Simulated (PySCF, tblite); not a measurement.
# C₆H₁₁GaO: geometry, infrared bands and NMR shifts

Aim: predict the infrared bands and NMR shifts of C₆H₁₁GaO (`C=[C]([GaH][O]C)C1CC1`).

Computed with tblite 0.8.0 and PySCF 2.14.0, with density-fitted response routines of our own, on a single molecule in the gas phase. Atoms count from 0, in the outputs and in this text.

## (1) The molecule as given

19 atoms, charge 0, multiplicity 1; geometry from: force field or distance geometry start.

Bonds of the start (Å): C0–C1 1.32, C1–Ga2 2.15, Ga2–O3 1.98, O3–C4 1.40, C1–C5 1.47, C5–C6 1.50, C6–C7 1.53, C7–C5 1.50, C0–H8 1.09, C0–H9 1.08, Ga2–H10 1.59, C4–H11 1.11, C4–H12 1.11, C4–H13 1.10, C5–H14 1.12, C6–H15 1.08, C6–H16 1.12, C7–H17 1.13, C7–H18 1.10.

## (2) Geometry optimisation with GFN2-xTB

What the job is given:

```
{"job": {"kind": "relax", "xc": "GFN2-xTB", "basis": "xTB"}, "charge": 0, "multiplicity": 1}
C     -0.066900    -1.406200    -0.415200
C     -0.490600    -0.221300    -0.003300
Ga     1.261600     1.002800     0.211000
O      2.825900     0.854000    -1.000600
C      4.054800     0.579600    -0.396000
C     -1.869000     0.186300     0.286700
C     -2.893100     0.383900    -0.795100
C     -2.896000    -0.880900     0.062000
H      1.005300    -1.533700    -0.572600
H     -0.695300    -2.260800    -0.614300
H      1.283900     2.476400     0.817000
H      4.842300     1.185800    -0.881700
H      4.274000    -0.509600    -0.475900
H      4.089300     0.843800     0.667900
H     -1.983400     0.750400     1.251300
H     -2.578900     0.342700    -1.825700
H     -3.795400     1.005400    -0.584000
H     -3.736900    -0.994200     0.801500
H     -2.641500    -1.794900    -0.494900
```

Command:

```bash
$ OMP_NUM_THREADS=1 python probes_run.py task.json out
```

One launch serves the whole session: the jobs run in the order shown.

Log:

```text
step      E/eV     max force
  0    -642.98247    1.843
  1    -643.18663    1.409
  2    -643.34099    0.937
  3    -643.41465    0.741
  4    -643.48806    0.814
  5    -643.54908    0.853
  6    -643.60861    0.614
  7    -643.64393    0.426
  8    -643.66961    0.364
  9    -643.69390    0.361
 10    -643.71376    0.415
 11    -643.73278    0.357
 12    -643.75660    0.388
 13    -643.78144    0.328
 14    -643.80461    0.400
 15    -643.82567    0.382
 16    -643.84623    0.332
 17    -643.86684    0.292
 18    -643.88194    0.209
 19    -643.89020    0.196
 20    -643.89677    0.210
 21    -643.90460    0.223
 22    -643.91322    0.205
 23    -643.92177    0.230
 24    -643.93041    0.233
 25    -643.93965    0.288
 26    -643.95119    0.293
 27    -643.96234    0.221
 28    -643.97064    0.227
 29    -643.97520    0.181
 30    -643.97988    0.176
 31    -643.98328    0.162
 32    -643.98627    0.096
 33    -643.98820    0.102
 34    -643.98997    0.116
 35    -643.99184    0.136
 36    -643.99401    0.123
 37    -643.99647    0.116
 38    -643.99901    0.122
 39    -644.00128    0.107
 40    -644.00317    0.107
 41    -644.00466    0.087
 42    -644.00588    0.069
 43    -644.00693    0.071
 44    -644.00797    0.078
 45    -644.00913    0.094
 46    -644.01041    0.088
 47    -644.01154    0.074
 48    -644.01243    0.066
 49    -644.01325    0.066
 50    -644.01415    0.073
 51    -644.01508    0.084
 52    -644.01592    0.066
 53    -644.01660    0.053
 54    -644.01723    0.056
 55    -644.01781    0.066
 56    -644.01824    0.063
 57    -644.01852    0.036
 58    -644.01878    0.035
 59    -644.01907    0.043
 60    -644.01941    0.060
 61    -644.01977    0.060
 62    -644.02018    0.051
 63    -644.02072    0.059
 64    -644.02150    0.073
 65    -644.02246    0.095
 66    -644.02336    0.092
 67    -644.02410    0.071
 68    -644.02473    0.060
 69    -644.02537    0.062
 70    -644.02614    0.067
 71    -644.02693    0.060
 72    -644.02766    0.067
 73    -644.02836    0.062
 74    -644.02920    0.066
 75    -644.03030    0.070
 76    -644.03149    0.077
 77    -644.03249    0.072
 78    -644.03325    0.062
 79    -644.03398    0.064
 80    -644.03492    0.079
 81    -644.03623    0.105
 82    -644.03807    0.100
 83    -644.03968    0.073
 84    -644.04076    0.088
 85    -644.04172    0.078
 86    -644.04281    0.082
 87    -644.04424    0.080
 88    -644.04508    0.104
 89    -644.04640    0.087
 90    -644.04782    0.072
 91    -644.04904    0.075
 92    -644.05005    0.090
 93    -644.05096    0.053
 94    -644.05153    0.053
 95    -644.05206    0.056
 96    -644.05277    0.054
 97    -644.05382    0.065
 98    -644.05474    0.059
 99    -644.05528    0.045
100    -644.05554    0.034
101    -644.05571    0.027
102    -644.05586    0.026
103    -644.05605    0.033
104    -644.05614    0.034
105    -644.05625    0.024
106    -644.05634    0.022
107    -644.05645    0.023
108    -644.05657    0.033
109    -644.05671    0.034
110    -644.05686    0.027
111    -644.05703    0.027
112    -644.05723    0.037
113    -644.05748    0.036
114    -644.05776    0.044
115    -644.05806    0.038
116    -644.05839    0.036
117    -644.05874    0.041
118    -644.05910    0.044
119    -644.05941    0.053
120    -644.05966    0.055
121    -644.05986    0.043
122    -644.06006    0.029
123    -644.06030    0.032
124    -644.06059    0.044
125    -644.06094    0.049
126    -644.06134    0.045
127    -644.06175    0.044
128    -644.06214    0.051
129    -644.06248    0.049
130    -644.06286    0.047
131    -644.06324    0.050
132    -644.06380    0.047
133    -644.06425    0.059
134    -644.06510    0.069
135    -644.06596    0.069
136    -644.06671    0.052
137    -644.06710    0.038
138    -644.06730    0.049
139    -644.06753    0.042
140    -644.06784    0.050
141    -644.06817    0.056
142    -644.06841    0.035
143    -644.06858    0.034
144    -644.06874    0.028
145    -644.06885    0.022
146    -644.06896    0.025
147    -644.06903    0.024
148    -644.06912    0.021
149    -644.06923    0.028
150    -644.06936    0.033
151    -644.06953    0.029
152    -644.06971    0.026
153    -644.06989    0.028
154    -644.07003    0.024
155    -644.07011    0.019
156    -644.07016    0.017
157    -644.07020    0.011
158    -644.07021    0.009
```

The steps of the relaxation: (not every step is listed)

```
step  energy from step 0 (eV)  largest force (eV/Å)
   0                   0.0000                1.8435
   1                  -0.2042                1.4093
   2                  -0.3585                0.9370
   3                  -0.4322                0.7405
   4                  -0.5056                0.8144
   5                  -0.5666                0.8527
   6                  -0.6261                0.6136
   7                  -0.6615                0.4260
   8                  -0.6871                0.3639
  22                  -0.9307                0.2053
  36                  -1.0115                0.1227
  50                  -1.0317                0.0726
  64                  -1.0390                0.0730
  78                  -1.0508                0.0621
  92                  -1.0676                0.0896
 106                  -1.0739                0.0222
 120                  -1.0772                0.0550
 134                  -1.0826                0.0686
 148                  -1.0866                0.0207
 153                  -1.0874                0.0282
 154                  -1.0876                0.0235
 155                  -1.0876                0.0194
 156                  -1.0877                0.0167
 157                  -1.0877                0.0112
 158                  -1.0877                0.0095
```

Close pairs (by a distance rule), those that changed most:

```
  bond  before (Å)  after (Å)  change (Å)
Ga2–O3       1.984      1.704      -0.280
C1–Ga2       2.148      2.034      -0.114
C7–H17       1.126      1.080      -0.046
 C6–C7       1.528      1.491      -0.037
C6–H16       1.116      1.080      -0.036
C5–H14       1.123      1.093      -0.030
C4–H12       1.114      1.093      -0.021
C7–H18       1.100      1.079      -0.021
```

The final coordinates are the input of the step that follows.

## (3) Vibrational analysis with GFN2-xTB

What the job is given:

```
{"job": {"kind": "ir", "xc": "GFN2-xTB", "basis": "xTB"}, "charge": 0, "multiplicity": 1}
C     -0.124407    -1.345122    -1.029094
C     -0.392746    -0.245026    -0.337127
Ga     1.079370     0.994081     0.321644
O      2.759638     0.819533     0.096341
C      4.127900     0.576841    -0.142000
C     -1.722828     0.247492     0.059698
C     -2.922432     0.066955    -0.836056
C     -2.828931    -0.705694     0.435939
H      0.899493    -1.609341    -1.264696
H     -0.885086    -2.024181    -1.391382
H      0.696571     2.282585     1.145034
H      4.448012     1.107121    -1.042568
H      4.309682    -0.491871    -0.278407
H      4.718797     0.930550     0.706542
H     -1.677162     1.182564     0.624049
H     -2.770961    -0.455819    -1.768100
H     -3.635703     0.874890    -0.900137
H     -3.476372    -0.434556     1.256081
H     -2.612636    -1.761751     0.382270
```

Log:

```text
mode    cm-1     km/mol
  1     -26.7      0.02
  2      37.4      0.01
  3      56.3      0.06
  4      71.1      0.13
  5      81.3     14.39
  6     156.4      0.76
  7     163.6     15.42
  8     220.4      0.52
  9     247.9      2.01
 10     282.5     14.42
 11     302.9     30.43
 12     438.2     43.10
 13     454.9     59.86
 14     538.3     79.09
 15     583.8      1.47
 16     698.1      1.73
 17     796.0      0.54
 18     837.7      0.96
 19     862.6      3.51
 20     882.4     22.10
 21     951.8      5.25
 22     992.6      7.82
 23    1065.7      7.25
 24    1066.7      1.39
 25    1076.2     54.16
 26    1086.9      0.16
 27    1104.6     62.95
 28    1114.7    205.56
 29    1132.4      0.28
 30    1133.7      4.20
 31    1153.4      0.10
 32    1254.4      0.96
 33    1359.6      6.33
 34    1400.5      3.94
 35    1412.4      1.22
 36    1434.3      0.05
 37    1480.5      0.54
 38    1481.5      1.69
 39    1482.6      2.20
 40    1550.1    605.09
 41    1656.5      8.70
 42    2909.4     21.88
 43    2943.8     41.60
 44    2945.8     40.61
 45    2957.4     49.64
 46    3021.2     15.14
 47    3043.0     57.28
 48    3086.8     20.30
 49    3088.1     21.51
 50    3093.7      9.01
 51    3110.3     42.94
```

The strongest bands and the atoms that carry them (share of the mass-weighted mode):

```
cm⁻¹  km/mol                         atoms
 455    59.9    C4 35 %, Ga2 31 %, O3 23 %
 538    79.1                      H10 94 %
1076    54.2   H16 15 %, H17 15 %, C5 13 %
1105    63.0    H14 23 %, C1 18 %, C5 16 %
1115   205.6              O3 53 %, C4 38 %
1550   605.1                      H10 96 %
2957    49.6  H12 39 %, H13 36 %, H11 23 %
3043    57.3              H9 76 %, H8 15 %
```

## (4) NMR shieldings: PBE0/pcSseg-1

Same as in step 3 but for these lines:

```diff
@@ -1,2 +1,2 @@
-{"job": {"kind": "ir", "xc": "GFN2-xTB", "basis": "xTB"}, "charge": 0, "multiplicity": 1}
+{"job": {"kind": "nmr", "xc": "PBE0", "basis": "pcSseg-1"}, "charge": 0, "multiplicity": 1}
 C     -0.124407    -1.345122    -1.029094
```

With the program's defaults for keys left out, this is: GIAO PBE0/pcSseg-1 NMR shielding, non-relativistic, gas phase.

Log:

```text
coarse grid: 70872 points
cycle   1  E = -2234.2202634109  dE =  4.664e-01  |g| = 1.237e+00  |ddm| = 4.040e+00
cycle   2  E = -2233.7376151288  dE =  4.826e-01  |g| = 2.010e+00  |ddm| = 1.952e+00
cycle   3  E = -2234.3840808096  dE = -6.465e-01  |g| = 3.814e-01  |ddm| = 1.508e+00
cycle   4  E = -2234.4100857012  dE = -2.600e-02  |g| = 9.907e-02  |ddm| = 3.063e-01
cycle   5  E = -2234.4113456608  dE = -1.260e-03  |g| = 2.957e-02  |ddm| = 9.386e-02
cycle   6  E = -2234.4115094491  dE = -1.638e-04  |g| = 1.227e-02  |ddm| = 3.166e-02
cycle   7  E = -2234.4115460715  dE = -3.662e-05  |g| = 2.849e-03  |ddm| = 1.377e-02
cycle   8  E = -2234.4115479554  dE = -1.884e-06  |g| = 7.534e-04  |ddm| = 2.991e-03
final grid: 150840 points
cycle   9  E = -2234.4115383709  dE =  4.600e-08  |g| = 9.623e-04  |ddm| = 2.461e-03
cycle  10  E = -2234.4115381093  dE =  2.616e-07  |g| = 1.393e-03  |ddm| = 1.961e-03
cycle  11  E = -2234.4115385967  dE = -4.874e-07  |g| = 2.289e-04  |ddm| = 1.262e-03
cycle  12  E = -2234.4115386089  dE = -1.226e-08  |g| = 1.163e-05  |ddm| = 1.839e-04
cycle  13  E = -2234.4115386089  dE = -3.547e-11  |g| = 5.155e-06  |ddm| = 1.452e-05
converged SCF energy = -2234.4115386089

GIAO shielding tensors (ppm)
atom      isotropic    diamagn.    paramagn.     s11        s22        s33       span
  0 C       64.802     256.030    -191.228    -46.350     73.266    167.491    213.841
  1 C       17.852     261.834    -243.982    -80.120    -23.521    157.197    237.317
  2 Ga    1442.078    2643.112   -1201.034   1281.390   1388.031   1656.813    375.423
  3 O      267.838     406.093    -138.256    171.409    224.237    407.866    236.456
  4 C      125.148     237.697    -112.549     93.908     98.167    183.368     89.460
  5 C      170.045     244.103     -74.058    134.424    160.932    214.781     80.357
  6 C      169.730     254.919     -85.189    137.976    170.865    200.349     62.373
  7 C      169.573     253.587     -84.014    137.567    170.846    200.306     62.739
  8 H       26.190      33.144      -6.954     23.195     24.504     30.870      7.675
  9 H       26.235      32.790      -6.554     23.458     24.284     30.964      7.506
 10 H       25.963      29.800      -3.838     19.731     21.473     36.684     16.953
 11 H       27.186      27.041       0.146     22.879     24.682     33.997     11.118
 12 H       27.109      28.733      -1.625     22.495     25.011     33.819     11.324
 13 H       27.063      26.361       0.702     22.720     24.708     33.761     11.041
 14 H       29.729      32.565      -2.836     21.878     30.015     37.295     15.417
 15 H       31.127      32.107      -0.980     26.010     29.023     38.348     12.338
 16 H       30.731      30.285       0.446     24.995     26.618     40.581     15.585
 17 H       30.733      30.274       0.460     25.001     26.622     40.576     15.574
 18 H       31.137      32.079      -0.942     26.032     29.029     38.350     12.317
```

Run time: 80 s. Hardware: 1 thread of Arm Neoverse N1, shared host; peak memory 0.88 GiB.

Shifts follow as δ = σ(reference) − σ, with reference shieldings (ppm) from runs at the same level and on the same kind of geometry: 1H TMS 31.72, 13C TMS 186.9, 17O H2O 336.1. The references are single molecules in the gas phase, so shifts against H2O, NH3, PH3, H3PO4 or CFCl3 are not on the usual liquid scales and can be off by tens of ppm. Atoms listed in one row are averaged.

```
        atoms                               environment  σ (ppm)  δ (ppm)
           C1           fully substituted alkene carbon     17.9    169.1
           C0                      terminal =CH2 carbon     64.8    122.1
           C4                 methyl carbon bonded to O    125.1     61.8
       C6, C7                three-membered-ring carbon    169.7     17.3
           C5                three-membered-ring carbon    170.0     16.9
          H10           hydrogen on a Ga bonded to C, O    25.96     5.75
           H8        hydrogen on a terminal =CH2 carbon    26.19     5.53
           H9        hydrogen on a terminal =CH2 carbon    26.24     5.48
H11, H12, H13   hydrogen on a methyl carbon bonded to O    27.12     4.60
          H14  hydrogen on a three-membered-ring carbon    29.73     1.99
     H16, H17  hydrogen on a three-membered-ring carbon    30.73     0.98
     H15, H18  hydrogen on a three-membered-ring carbon    31.13     0.59
          Ga2                      Ga bonded to C, O, H     1442        –
           O3                    oxygen bonded to C, Ga    267.8     68.2
```

Charges from the same density, by scheme (e):

```
 atoms  Mulliken    IAO  Hirshfeld  ESP fit
    C0     -0.11  -0.31      -0.11    -0.48
    C1     -0.55  -0.24      -0.11    -0.14
   Ga2      0.95   0.77       0.49     0.73
    O3     -0.79  -0.60      -0.30    -0.38
    C4      0.05  -0.18      -0.04    -0.23
    C5     -0.25  -0.14      -0.05    -0.09
C6, C7     -0.17  -0.28      -0.08    -0.31
```

Mayer bond orders: C0–C1 1.94, C1–Ga2 0.75, Ga2–O3 0.85, O3–C4 0.89, C1–C5 1.03, C5–C6 0.92, C6–C7 0.98, C7–C5 0.92.

Ring of atoms C5, C6, C7: NICS(0) -43.2, NICS(1) -7.7, NICS(1)zz -22.6 ppm (means of both faces).

In rings of three or four atoms NICS is ruled by the nearby σ bonds, so it says little on aromaticity.

## (5) What came out

```
                                                               quantity                                         value
                              strongest single infrared mode (GFN2-xTB)                         1550 cm⁻¹, 605 km/mol
                                           zero-point energy (GFN2-xTB)                                 91.9 kcal/mol
13C shifts against TMS (PBE0/pcSseg-1, means over atoms taken as alike)            169.1, 122.1, 61.8, 17.3, 16.9 ppm
 1H shifts against TMS (PBE0/pcSseg-1, means over atoms taken as alike)  5.75, 5.53, 5.48, 4.60, 1.99, 0.98, 0.59 ppm
                                 17O shifts against H2O (PBE0/pcSseg-1)                                      68.2 ppm
                                       shieldings of Ga (PBE0/pcSseg-1)                                Ga2 1442.1 ppm
```

In words: Over 158 steps the energy fell by 1.088 eV; of the close pairs, Ga2–O3 changed most, 1.984 to 1.704 Å. The lowest mode is imaginary (27i cm⁻¹), so the xTB geometry is not a minimum. The strongest single mode, at 1550 cm⁻¹, moves mainly H10. GFN2-xTB is a fitted tight-binding method: band positions and strengths are rough. Its intensities can rank the bands wrongly. At PBE0/pcSseg-1: The widest tensor belongs to Ga2: span 375 ppm, with a paramagnetic part of -1201 ppm. Spin-orbit coupling is left out, which matters for shieldings and couplings at and beside the heavy atoms.
